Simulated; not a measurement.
# ZnInH3: one candidate of a structure search, part 2 of 3

Aim: relax a trial structure of ZnInH3 and see where it ends.

DFT PBE, scalar-relativistic, plane waves, PAW. The steps go on from the part before.

## 4. Final relaxation

The end of the coarse run is made exact in the group found at a tolerance of 0.06 Å and reduced to its primitive cell.

File input.yaml:

```yaml
crystal:
  lattice:
    - [5.128665447, 0.0, 0.0]
    - [0.0, 5.128665447, 0.0]
    - [0.0, 0.0, 4.8250865226]
  atoms:
    - { symbol: Zn, position: [0.5, 0.0, 0.0473341311] }
    - { symbol: Zn, position: [0.0, 0.5, 0.9526658689] }
    - { symbol: In, position: [0.0, 0.0, 0.5] }
    - { symbol: In, position: [0.5, 0.5, 0.5] }
    - { symbol: H, position: [0.7575628007, 0.7575628007, 0.0] }
    - { symbol: H, position: [0.7424371993, 0.2575628007, 0.0] }
    - { symbol: H, position: [0.5, 0.0, 0.3945614726] }
    - { symbol: H, position: [0.2424371993, 0.2424371993, 0.0] }
    - { symbol: H, position: [0.2575628007, 0.7424371993, 0.0] }
    - { symbol: H, position: [0.0, 0.5, 0.6054385274] }
basis:
  ecutwfc: 420
kpoints:
  mp_grid: { grid: [8, 8, 8] }
hamiltonian:
  xc: pbe
scf:
  occupations: { method: gaussian, width: 0.1 }
output:
  forces: true
  stress: true
  eigenvalues: true
  write_density: true
  write_potential: true
  elf: true
  volumetric_format: npy
relax:
  adjacent_minimum: "off"
  f_tol: 0.01
  max_steps: 80
  cell: { stress_tol: 0.05 }
```

Run with:

```
$ dft run input.yaml --threads 1 --pin off --max-ram 2560MiB --backend cpu --events-out ev --progress --plain --runs-dir out
```

What it wrote:

```text
Warning: RAYON_NUM_THREADS=1 ignored (pool sized by the plan → 1); use --threads N
[... 10 set-up lines as earlier in the session ...]
Crystal: 10 atoms, lattice volume = 126.915 Å³
Basis set: ecut = 420 eV, 2489 PW (Γ), exchange–correlation on 72×72×72 points (8 copies of the dense FFT grid, shifted against one another)
Bands: 38, of which v1, the nominal top of the filled ones, is band 28 counted from 1 (27 counted from 0)
[... 1 set-up line as earlier in the session ...]
Space group: P4212 (ITA 90), of the structure as read, at distance tolerance 5.0e-5 Å
k-points: 75 of 512 (time reversal used)
[... 10 set-up lines as earlier in the session ...]
SCF iter   1: F=—  HF=-17925.631141 eV  |F-HF|=—  |Δ(HF+E_count)|=         —  Δρ=3.89e-3  dr2=2.02e-2  ethr=1.77e-3  ⟨swp⟩=8.3  Hψ=14120  notcnv=0  defer=13
preconditioner: auto → Kerker (q_TF=auto, 2.381 Å⁻¹)  [metal: Δε(μ)=0.030 eV  Ē_g=12.940 eV  σ=0.100 eV  W_gap=0.16  n_scr=26 (ndim 8)  ℏωp=24.7 eV  f_vac=0.000  D(μ)=1.08/eV (n_scr^D=4)]
SCF iter   2: F=—  HF=-17925.627016 eV  |F-HF|=—  |Δ(HF+E_count)|=   4.13e-3  Δρ=1.73e-3  dr2=1.00e-2  ethr=3.60e-5  ⟨swp⟩=2.2  Hψ=4254  notcnv=0  defer=20
SCF iter   3: F=—  HF=-17925.625870 eV  |F-HF|=—  |Δ(HF+E_count)|=   1.15e-3  Δρ=1.89e-3  dr2=3.27e-3  ethr=1.79e-5  ⟨swp⟩=2.0  Hψ=3910  notcnv=0  defer=20
SCF iter   4: F=—  HF=-17925.624558 eV  |F-HF|=—  |Δ(HF+E_count)|=   1.31e-3  Δρ=5.47e-4  dr2=3.09e-4  ethr=5.85e-6  ⟨swp⟩=2.0  Hψ=3920  notcnv=0  defer=20
SCF iter   5: F=—  HF=-17925.624588 eV  |F-HF|=—  |Δ(HF+E_count)|=   2.99e-5  Δρ=3.19e-4  dr2=1.42e-4  ethr=5.51e-7  ⟨swp⟩=2.1  Hψ=4697  notcnv=0  defer=20
SCF iter   6: F=—  HF=-17925.624543 eV  |F-HF|=—  |Δ(HF+E_count)|=   4.46e-5  Δρ=1.27e-4  dr2=2.35e-5  ethr=2.53e-7  ⟨swp⟩=2.0  Hψ=4438  notcnv=0  defer=20
SCF iter   7: F=—  HF=-17925.624537 eV  |F-HF|=—  |Δ(HF+E_count)|=   6.15e-6  Δρ=3.35e-5  dr2=2.11e-6  ethr=4.19e-8  ⟨swp⟩=2.0  Hψ=4720  notcnv=0  defer=20
SCF iter   8: F=-17925.624537 eV  HF=-17925.624537 eV  |F-HF|=2.06e-8  |Δ(HF+E_count)|=   2.56e-9  Δρ=6.06e-6  dr2=9.26e-8  ethr=1.79e-10  ⟨swp⟩=11.0  Hψ=20974  notcnv=0
SCF 1 converged in 8 iterations: F = -17925.624537 eV  dr2 = 9.26e-8
relax step   1: F+E_penalty+E_count = -17925.62453695 eV  Δ(F+E_penalty+E_count) = +0.000e0 eV  max|allowed force component| = 5.245e-2 eV/Å  Δτ_max = 0.0000 Å  P = +0.100 GPa  Ω = 126.915 Å³  (8 SCF iters, dr2 threshold 1.00e-7 eV, accepted)
Crystal: 10 atoms, lattice volume = 127.414 Å³
[... 2 set-up lines as earlier in the session ...]
iter 1 solved again at ethr=1.04e-6 eV; its pass at ethr=3.10e-3 eV (dr2=5.82e-4 eV) is discarded
SCF iter   1: F=—  HF=-17925.624945 eV  |F-HF|=—  |Δ(HF+E_count)|=         —  Δρ=7.74e-4  dr2=5.70e-4  ethr=1.04e-6  ⟨swp⟩=2.0  Hψ=13724  notcnv=0
preconditioner: auto → Kerker (q_TF=auto, 2.379 Å⁻¹)  [metal: Δε(μ)=0.015 eV  Ē_g=12.972 eV  σ=0.100 eV  W_gap=0.08  n_scr=26 (ndim 8)  ℏωp=24.6 eV  f_vac=0.000  D(μ)=1.12/eV (n_scr^D=4)]
SCF iter   2: F=—  HF=-17925.624842 eV  |F-HF|=—  |Δ(HF+E_count)|=   1.03e-4  Δρ=4.38e-4  dr2=1.90e-4  ethr=1.02e-6  ⟨swp⟩=1.0  Hψ=2850  notcnv=0
SCF iter   3: F=—  HF=-17925.624814 eV  |F-HF|=—  |Δ(HF+E_count)|=   2.78e-5  Δρ=2.42e-4  dr2=4.98e-5  ethr=3.39e-7  ⟨swp⟩=2.0  Hψ=4144  notcnv=0
SCF iter   4: F=—  HF=-17925.624774 eV  |F-HF|=—  |Δ(HF+E_count)|=   4.06e-5  Δρ=4.61e-5  dr2=1.79e-6  ethr=8.90e-8  ⟨swp⟩=2.0  Hψ=4149  notcnv=0
SCF iter   5: F=—  HF=-17925.624774 eV  |F-HF|=—  |Δ(HF+E_count)|=   7.41e-7  Δρ=2.26e-5  dr2=3.52e-7  ethr=3.19e-9  ⟨swp⟩=2.0  Hψ=4192  notcnv=0
SCF iter   6: F=-17925.624774 eV  HF=-17925.624774 eV  |F-HF|=1.78e-9  |Δ(HF+E_count)|=   5.92e-8  Δρ=3.00e-6  dr2=1.15e-8  ethr=3.36e-10  ⟨swp⟩=8.5  Hψ=16518  notcnv=0
SCF 2 converged in 6 iterations: F = -17925.624774 eV  dr2 = 1.15e-8
relax step   2: F+E_penalty+E_count = -17925.62477431 eV  Δ(F+E_penalty+E_count) = -2.374e-4 eV  max|allowed force component| = 2.307e-2 eV/Å  Δτ_max = 0.0131 Å  P = -0.050 GPa  Ω = 127.414 Å³  energy of the carried Pulay correction = -4.644e-4 eV  (6 SCF iters, dr2 threshold 1.88e-7 eV, accepted)
Crystal: 10 atoms, lattice volume = 127.433 Å³
Basis set: ecut = 420 eV, 2497 PW (Γ), exchange–correlation on 72×72×72 points (8 copies of the dense FFT grid, shifted against one another)
iter 1 solved again at ethr=4.08e-7 eV; its pass at ethr=3.10e-3 eV (dr2=2.28e-4 eV) is discarded
SCF iter   1: F=—  HF=-17925.625561 eV  |F-HF|=—  |Δ(HF+E_count)|=         —  Δρ=5.40e-4  dr2=1.87e-4  ethr=4.08e-7  ⟨swp⟩=2.3  Hψ=13789  notcnv=0
preconditioner: auto → Kerker (q_TF=auto, 2.379 Å⁻¹)  [metal: Δε(μ)=0.045 eV  Ē_g=12.969 eV  σ=0.100 eV  W_gap=0.25  n_scr=26 (ndim 8)  ℏωp=24.6 eV  f_vac=0.000  D(μ)=1.06/eV (n_scr^D=0)]
SCF iter   2: F=—  HF=-17925.625539 eV  |F-HF|=—  |Δ(HF+E_count)|=   2.16e-5  Δρ=2.77e-4  dr2=6.05e-5  ethr=3.34e-7  ⟨swp⟩=2.0  Hψ=3905  notcnv=0
SCF iter   3: F=—  HF=-17925.625524 eV  |F-HF|=—  |Δ(HF+E_count)|=   1.54e-5  Δρ=1.61e-4  dr2=2.19e-5  ethr=1.08e-7  ⟨swp⟩=2.0  Hψ=4191  notcnv=0
SCF iter   4: F=—  HF=-17925.625514 eV  |F-HF|=—  |Δ(HF+E_count)|=   9.36e-6  Δρ=3.82e-5  dr2=2.25e-6  ethr=3.92e-8  ⟨swp⟩=2.0  Hψ=4045  notcnv=0
SCF iter   5: F=—  HF=-17925.625514 eV  |F-HF|=—  |Δ(HF+E_count)|=   9.49e-8  Δρ=6.94e-6  dr2=1.41e-7  ethr=4.02e-9  ⟨swp⟩=2.4  Hψ=3677  notcnv=0
SCF iter   6: F=-17925.625514 eV  HF=-17925.625514 eV  |F-HF|=6.48e-10  |Δ(HF+E_count)|=   5.15e-9  Δρ=3.22e-6  dr2=2.34e-8  ethr=1.34e-10  ⟨swp⟩=7.7  Hψ=16025  notcnv=0
SCF 3 converged in 6 iterations: F = -17925.625514 eV  dr2 = 2.34e-8
relax step   3: F+E_penalty+E_count = -17925.62551441 eV  Δ(F+E_penalty+E_count) = -7.401e-4 eV  max|allowed force component| = 2.386e-2 eV/Å  Δτ_max = 0.0081 Å  P = -0.074 GPa  Ω = 127.433 Å³  energy of the carried Pulay correction = -4.820e-4 eV  (6 SCF iters, dr2 threshold 7.48e-8 eV, accepted)
[... from here on, the SCF cycles and remarks between the steps are left out ...]
relax step   4: F+E_penalty+E_count = -17925.62601626 eV  Δ(F+E_penalty+E_count) = -5.018e-4 eV  max|allowed force component| = 3.203e-2 eV/Å  Δτ_max = 0.0177 Å  P = -0.010 GPa  Ω = 127.473 Å³  energy of the carried Pulay correction = -5.187e-4 eV  (7 SCF iters, dr2 threshold 3.56e-8 eV, accepted)
relax step   5: F+E_penalty+E_count = -17925.62620699 eV  Δ(F+E_penalty+E_count) = -1.907e-4 eV  max|allowed force component| = 1.665e-2 eV/Å  Δτ_max = 0.0032 Å  P = +0.025 GPa  Ω = 127.550 Å³  energy of the carried Pulay correction = -5.908e-4 eV  (5 SCF iters, dr2 threshold 6.41e-8 eV, accepted)
relax step   6: F+E_penalty+E_count = -17925.62625618 eV  Δ(F+E_penalty+E_count) = -4.919e-5 eV  max|allowed force component| = 1.005e-3 eV/Å  Δτ_max = 0.0163 Å  P = +0.004 GPa  Ω = 127.686 Å³  energy of the carried Pulay correction = -7.166e-4 eV  (7 SCF iters, dr2 threshold 1.73e-8 eV, accepted)
relax step   7: F+E_penalty+E_count = -17925.62624170 eV  Δ(F+E_penalty+E_count) = +1.448e-5 eV  max|allowed force component| = 1.062e-2 eV/Å  Δτ_max = 0.0234 Å  P = -0.023 GPa  Ω = 127.807 Å³  energy of the carried Pulay correction = -8.284e-4 eV  (10 SCF iters, accepted)
relax step   8: F+E_penalty+E_count = -17925.62640665 eV  Δ(F+E_penalty+E_count) = -1.649e-4 eV  max|allowed force component| = 1.923e-2 eV/Å  Δτ_max = 0.0365 Å  P = -0.053 GPa  Ω = 127.804 Å³  energy of the carried Pulay correction = -8.258e-4 eV  (8 SCF iters, dr2 threshold 7.06e-9 eV, accepted)
relax step   9: F+E_penalty+E_count = -17925.62687877 eV  Δ(F+E_penalty+E_count) = -4.721e-4 eV  max|allowed force component| = 2.679e-2 eV/Å  Δτ_max = 0.0355 Å  P = -0.079 GPa  Ω = 127.709 Å³  energy of the carried Pulay correction = -7.376e-4 eV  (8 SCF iters, dr2 threshold 2.31e-8 eV, accepted)
relax step  10: F+E_penalty+E_count = -17925.62783155 eV  Δ(F+E_penalty+E_count) = -9.528e-4 eV  max|allowed force component| = 5.227e-2 eV/Å  Δτ_max = 0.0869 Å  P = -0.221 GPa  Ω = 127.570 Å³  energy of the carried Pulay correction = -6.089e-4 eV  (8 SCF iters, dr2 threshold 4.49e-8 eV, accepted)
relax step  11: F+E_penalty+E_count = -17925.62998755 eV  Δ(F+E_penalty+E_count) = -2.156e-3 eV  max|allowed force component| = 5.641e-2 eV/Å  Δτ_max = 0.0190 Å  P = -0.165 GPa  Ω = 126.730 Å³  energy of the carried Pulay correction = +1.728e-4 eV  (6 SCF iters, dr2 threshold 2.24e-7 eV, accepted)
relax step  12: F+E_penalty+E_count = -17925.62672348 eV  Δ(F+E_penalty+E_count) = +3.264e-3 eV  max|allowed force component| = 1.718e-2 eV/Å  Δτ_max = 0.1147 Å  P = +0.356 GPa  Ω = 125.138 Å³  energy of the carried Pulay correction = +1.669e-3 eV  (8 SCF iters, dr2 threshold 1.99e-7 eV, rejected (line search))
relax step  13: F+E_penalty+E_count = -17925.63188535 eV  Δ(F+E_penalty+E_count) = -1.898e-3 eV  max|allowed force component| = 3.223e-2 eV/Å  Δτ_max = 0.0231 Å  P = +0.153 GPa  Ω = 125.200 Å³  energy of the carried Pulay correction = +1.610e-3 eV  (11 SCF iters, accepted)
relax step  14: F+E_penalty+E_count = -17925.63152282 eV  Δ(F+E_penalty+E_count) = +3.625e-4 eV  max|allowed force component| = 2.066e-2 eV/Å  Δτ_max = 0.0133 Å  P = -0.092 GPa  Ω = 126.125 Å³  energy of the carried Pulay correction = +7.389e-4 eV  (6 SCF iters, dr2 threshold 1.48e-7 eV, accepted)
relax step  15: F+E_penalty+E_count = -17925.63206464 eV  Δ(F+E_penalty+E_count) = -5.418e-4 eV  max|allowed force component| = 1.484e-3 eV/Å  Δτ_max = 0.0080 Å  P = -0.005 GPa  Ω = 125.888 Å³  energy of the carried Pulay correction = +9.618e-4 eV  (6 SCF iters, dr2 threshold 3.90e-8 eV, accepted)
[... 1 set-up line as earlier in the session ...]
iter 1 solved again at ethr=2.70e-7 eV; its pass at ethr=3.10e-3 eV (dr2=1.51e-4 eV) is discarded
SCF iter   1: F=—  HF=-17925.631009 eV  |F-HF|=—  |Δ(HF+E_count)|=         —  Δρ=5.36e-5  dr2=2.28e-7  ethr=2.70e-7  ⟨swp⟩=2.7  Hψ=20133  notcnv=0
preconditioner: auto → Kerker (q_TF=auto, 2.384 Å⁻¹)  [metal: Δε(μ)=0.052 eV  Ē_g=12.992 eV  σ=0.100 eV  W_gap=0.28  n_scr=26 (ndim 8)  ℏωp=24.8 eV  f_vac=0.000  D(μ)=0.66/eV (n_scr^D=0)]
SCF iter   2: F=—  HF=-17925.631023 eV  |F-HF|=—  |Δ(HF+E_count)|=   1.45e-5  Δρ=3.09e-5  dr2=2.00e-7  ethr=4.06e-10  ⟨swp⟩=2.0  Hψ=4957  notcnv=0
SCF iter   3: F=—  HF=-17925.631031 eV  |F-HF|=—  |Δ(HF+E_count)|=   7.59e-6  Δρ=8.36e-6  dr2=8.61e-9  ethr=3.57e-10  ⟨swp⟩=2.0  Hψ=4178  notcnv=0
SCF iter   4: F=—  HF=-17925.631031 eV  |F-HF|=—  |Δ(HF+E_count)|=   6.35e-7  Δρ=1.21e-6  dr2=1.79e-9  ethr=1.54e-11  ⟨swp⟩=2.0  Hψ=4210  notcnv=0
SCF iter   5: F=—  HF=-17925.631031 eV  |F-HF|=—  |Δ(HF+E_count)|=   7.47e-9  Δρ=5.56e-7  dr2=3.23e-10  ethr=3.20e-12  ⟨swp⟩=2.1  Hψ=4905  notcnv=0
SCF iter   6: F=—  HF=-17925.631031 eV  |F-HF|=—  |Δ(HF+E_count)|=  8.08e-10  Δρ=2.75e-7  dr2=1.03e-10  ethr=1.00e-12  ⟨swp⟩=6.1  Hψ=12188  notcnv=0
SCF iter   7: F=-17925.631031 eV  HF=-17925.631031 eV  |F-HF|=7.28e-12  |Δ(HF+E_count)|=  2.55e-11  Δρ=9.67e-8  dr2=1.64e-11  ethr=1.00e-12  ⟨swp⟩=5.1  Hψ=11567  notcnv=0
SCF 16 converged in 7 iterations: F = -17925.631031 eV  dr2 = 1.64e-11
relax step  16: F+E_penalty+E_count = -17925.63103128 eV  Δ(F+E_penalty+E_count) = +1.033e-3 eV  max|allowed force component| = 1.317e-3 eV/Å  Δτ_max = 0.0000 Å  P = -0.007 GPa  Ω = 125.888 Å³  stress off target by 1.20e-2 GPa  SCF on the basis re-selected at this cell (its energy is not comparable with the rows above)  (7 SCF iters)
basis re-selected at this cell: Δ(F+E_penalty+E_count) = +1.033e-3 eV, ΔP = -0.002 GPa vs the last step (what re-selecting the basis moved, of the pressure what is left beyond the Pulay correction that the steps carried, after the strain that the cell walked since its last selection, with what the two solves' SCF thresholds leave and, on support functions, any second-order correction that the steps lacked; it is no measure of the basis error at this ecutwfc). This SCF's stress stands 1.20e-2 GPa from its target on what of the cell is left free (relax.cell.stress_tol is 5.00e-2 GPa) and its largest allowed force component is 1.32e-3 eV/Å (relax.f_tol is 1.00e-2 eV/Å): within both
SCF converged after 7 iterations
Free energy (F): -17925.631031 eV
Harris-Foulkes:  -17925.631031 eV  (|F-HF|=7.28e-12)
Internal energy: -17925.627740 eV  (E = F + TS)
E sigma→0 (E₀):  -17925.629386 eV
Entropy (-TS):   -0.003291 eV (-0.329 meV/atom)
Fermi energy:    6.522706 eV
--- Per-component energies (eV) ---
  E_band       = -137.495115
  E_kinetic    = 817.057379
  E_local      = -6191.021284  (includes V_loc(G=0)·N_el)
  E_nonlocal   = 1963.369045
  E_hartree    = 2511.852866
  E_xc         = -759.380983
  E_vxc        = -371.681700  (∫ρ·V_xc dr)
  E_paw        = -11953.125093  (= ΣΔE_a)
  E_vpaw       = -1378.917049  (= ΣTr[D̂ρ^β])
  E_aug_tail   = -0.007385  (compensation charges beyond the density's cutoff)
  E_ewald      = -4314.372286
  E_smearing   = -0.003291  (= −TS)
  E_closure    = 0.000000  (closes the sum)
  Σ components = -17925.631031   (vs F -17925.631031, Δ=0.00e0)
--- Forces (eV/Å), atoms counted from 1 ---
  atom   1  Zn    -0.00000000     0.00000000     0.00131653
  atom   2  Zn     0.00000000    -0.00000000    -0.00131653
  atom   3  In     0.00000000     0.00000000    -0.00000000
  atom   4  In    -0.00000000    -0.00000000     0.00000000
  atom   5  H     -0.00024474    -0.00024474    -0.00000000
  atom   6  H      0.00024474    -0.00024474     0.00000000
  atom   7  H     -0.00000000    -0.00000000     0.00081689
  atom   8  H      0.00024474     0.00024474     0.00000000
  atom   9  H     -0.00024474     0.00024474    -0.00000000
  atom  10  H      0.00000000     0.00000000    -0.00081689
  max |Σ_I F_I| component: 1.41e-17 eV/Å
--- Stress (GPa, compression-positive) ---
       -0.004829       0.000000       0.000000
        0.000000      -0.004829      -0.000000
        0.000000      -0.000000      -0.012018
  P = ⅓ Tr σ = -0.0072 GPa (-0.072 kbar)
--- Band table (eV; the first three rows and the last of 75) ---
  k-point 0: bands = ["-8.2138", "-8.1831", "-8.1459", "-8.1077", "-8.1077", "-8.0537", "-8.0537", "-8.0415", "-8.0256", "-7.9687", "-3.0722", "-1.1911", "-1.1629", "-0.9009", "-0.5824", "-0.5337", "-0.5337", "-0.5012", "-0.5012", "-0.4533", "-0.3821", "2.0191", "2.1203", "2.1203", "2.8597", "3.6896", "5.7767", "6.3681", "7.1645", "7.9177", "7.9177", "8.9027", "9.6816", "9.6816", "10.4911", "11.8371", "13.0285", "13.4364"]
  k-point 1: bands = ["-8.2135", "-8.1826", "-8.1440", "-8.1090", "-8.1089", "-8.0541", "-8.0541", "-8.0397", "-8.0256", "-7.9687", "-2.9797", "-1.1905", "-1.1687", "-0.8862", "-0.5793", "-0.5405", "-0.5395", "-0.5032", "-0.5027", "-0.4534", "-0.3823", "1.5480", "2.1859", "2.1911", "2.9264", "3.7448", "5.9162", "6.6063", "7.0761", "7.6031", "7.7104", "8.8394", "9.6755", "9.8855", "10.0212", "12.2773", "13.8128", "13.8250"]
  k-point 2: bands = ["-8.2129", "-8.1814", "-8.1394", "-8.1119", "-8.1118", "-8.0550", "-8.0550", "-8.0353", "-8.0255", "-7.9686", "-2.7080", "-1.1967", "-1.1890", "-0.8492", "-0.5718", "-0.5553", "-0.5539", "-0.5074", "-0.5066", "-0.4537", "-0.3831", "0.6512", "2.3621", "2.3706", "3.1076", "3.8978", "5.4195", "6.8058", "7.0345", "7.1294", "7.7333", "8.9658", "9.3914", "9.9885", "10.2238", "12.9082", "13.3659", "13.4105"]
  k-point 74: bands = ["-8.1547", "-8.1547", "-8.1337", "-8.1337", "-8.0793", "-8.0793", "-8.0506", "-8.0506", "-8.0158", "-8.0158", "-1.2124", "-1.2124", "-0.8315", "-0.8315", "-0.6701", "-0.6701", "-0.5074", "-0.5074", "-0.4463", "-0.4463", "0.6019", "0.6019", "1.4332", "1.4332", "2.2366", "2.2366", "2.4453", "2.4453", "10.1556", "10.1556", "11.0335", "11.0335", "12.6382", "12.6382", "13.1513", "13.1513", "13.2628", "13.2628"]
--- Relaxed structure (15 steps of the walk, 14 accepted, 1 SCFs on fresh bases) ---
  F+E_penalty+E_count = -17925.63103128 eV   max|allowed force component| = 1.317e-3 eV/Å   (the final SCF, on the basis selected at the relaxed cell)
  cell:  # Å, volume = 125.8880 Å³
    - [5.101602774728675, 0.0, 0.0]
    - [-9.827511895840397e-35, 5.101602774728675, 8.844760706256358e-34]
    - [0.0, 8.32121652706812e-34, 4.836944389057049]
  atoms:
    - { symbol: Zn, position: [0.49999999999999994, 3.7893530281197617e-19, 0.0434412562483922] }
    - { symbol: Zn, position: [2.7957709231176526e-19, 0.49999999999999994, 0.9565587437516077] }
    - { symbol: In, position: [2.795770923117669e-19, 3.7893530281197386e-19, 0.5] }
    - { symbol: In, position: [0.49999999999999994, 0.49999999999999994, 0.5] }
    - { symbol: H, position: [0.7876654558988124, 0.7876654558988124, -1.7976086727684736e-20] }
    - { symbol: H, position: [0.7123345441011874, 0.2876654558988125, -1.7976086727684706e-20] }
    - { symbol: H, position: [0.49999999999999994, 3.789353028119758e-19, 0.3918066878905614] }
    - { symbol: H, position: [0.21233454410118746, 0.21233454410118746, -1.797608672768473e-20] }
    - { symbol: H, position: [0.2876654558988125, 0.7123345441011874, -1.797608672768479e-20] }
    - { symbol: H, position: [2.795770923117654e-19, 0.49999999999999994, 0.6081933121094386] }
```

Wall time 19 min (1 thread of Intel Xeon at 2.50GHz (Skylake/Cascade Lake), shared host); peak memory 0.59 GiB.

The steps of the relaxation:

| step | energy from step 1 (eV/cell) | largest force component (eV/Å) | pressure (GPa) | volume (Å³) |
| --- | --- | --- | --- | --- |
| 1 | 0.0000 | 0.0524 | 0.10 | 126.92 |
| 2 | -0.0002 | 0.0231 | -0.05 | 127.41 |
| 3 | -0.0010 | 0.0239 | -0.07 | 127.43 |
| 4 | -0.0015 | 0.0320 | -0.01 | 127.47 |
| 5 | -0.0017 | 0.0166 | 0.03 | 127.55 |
| 6 | -0.0017 | 0.0010 | 0.00 | 127.69 |
| 7 | -0.0017 | 0.0106 | -0.02 | 127.81 |
| 8 | -0.0019 | 0.0192 | -0.05 | 127.80 |
| 9 | -0.0023 | 0.0268 | -0.08 | 127.71 |
| 10 | -0.0033 | 0.0523 | -0.22 | 127.57 |
| 11 | -0.0055 | 0.0564 | -0.16 | 126.73 |
| 12 | -0.0022 | 0.0172 | 0.36 | 125.14 |
| 13 | -0.0073 | 0.0322 | 0.15 | 125.20 |
| 14 | -0.0070 | 0.0207 | -0.09 | 126.13 |
| 15 | -0.0075 | 0.0015 | 0.00 | 125.89 |
| 16 | -0.0065 | 0.0013 | -0.01 | 125.89 |

Step 1 is the start. Step 16 repeats the geometry before it on a plane-wave basis chosen anew for that cell, so its energy need not be comparable with the rows above. Step 12 was tried and not accepted.

|  | before | after | change |
| --- | --- | --- | --- |
| a (Å) | 5.129 | 5.102 | -0.5 % |
| b (Å) | 5.129 | 5.102 | -0.5 % |
| c (Å) | 4.825 | 4.837 | +0.2 % |
| volume (Å³/atom) | 12.69 | 12.59 | -0.8 % |
| shortest distance (Å) | 1.675 | 1.685 | +0.6 % |
| space group (0.01 Å) | P42_12 | P42_12 | same |

The run keeps the 8 symmetry operations of the start, so it could not have lowered the symmetry.

Density in a lattice plane of the grid's cell (edges 5.10 and 4.84 Å, at 0.000 of the third edge), which holds Zn and In and H.

Ten even steps from '0' (0.03 e/Å³) to '9' (40.52 e/Å³):
```
000000000001110000000000
000000000000000000000000
000000000000000000000000
000000000000000000000000
000000000000000000000000
000000000000000000000000
100000000000000000000000
211000000000000000000011
321000000000000000000012
211000000000000000000011
100000000000000000000000
000000000000000000000000
000000000000000000000000
000000000000000000000000
000000000000000000000000
000000000002320000000000
000000000016961000000000
000000000014641000000000
```
Columns run along the first of these edges and rows up along the second, over one cell in 24 and 18 even steps from the bottom left corner. Atoms in the plane (fractional): Zn at (0.50, 0.04), In at (0.00, 0.50), H at (0.50, 0.39).

ELF in the same plane.

Ten even steps from ' ' (0.00) to '@' (1.00):
```
      ....::::......          ......::::....    
        ....::::..................::::....      
......  ..................................  ....
::::..........................................::
::::::::::....                      ....::::::::
::----::::::::..                  ..::::::::----
....::----::::........::::::........::::----::..
      ::--::::....::++**##**++::....::::--::    
      ..--::::::::++%%@@@@@@%%++::::::::--..    
      ::--::::::==##@@@@@@@@@@##==::::::--::    
....::--::::..::++%%@@@@@@@@@@%%++::..::::--::..
::----::::....::++%%@@@@@@@@@@%%++::....::::----
::::::::........--++****##****++--........::::::
::::......  ....::::::::::::::::::....  ......::
....      ............      ............      ..
        ............          ............      
      ....::::....              ....::::....    
      ....::::......          ......::::....    
```
Columns run along the first of these edges and rows up along the second, over one cell in 24 and 18 even steps from the bottom left corner. Atoms in the plane (fractional): Zn at (0.50, 0.04), In at (0.00, 0.50), H at (0.50, 0.39).

Both are smooth fields of the valence electrons: close to the nuclei they are not physical.

The highest ELF values outside the cores: 1.00 at H.

[end of part 2 of 3]
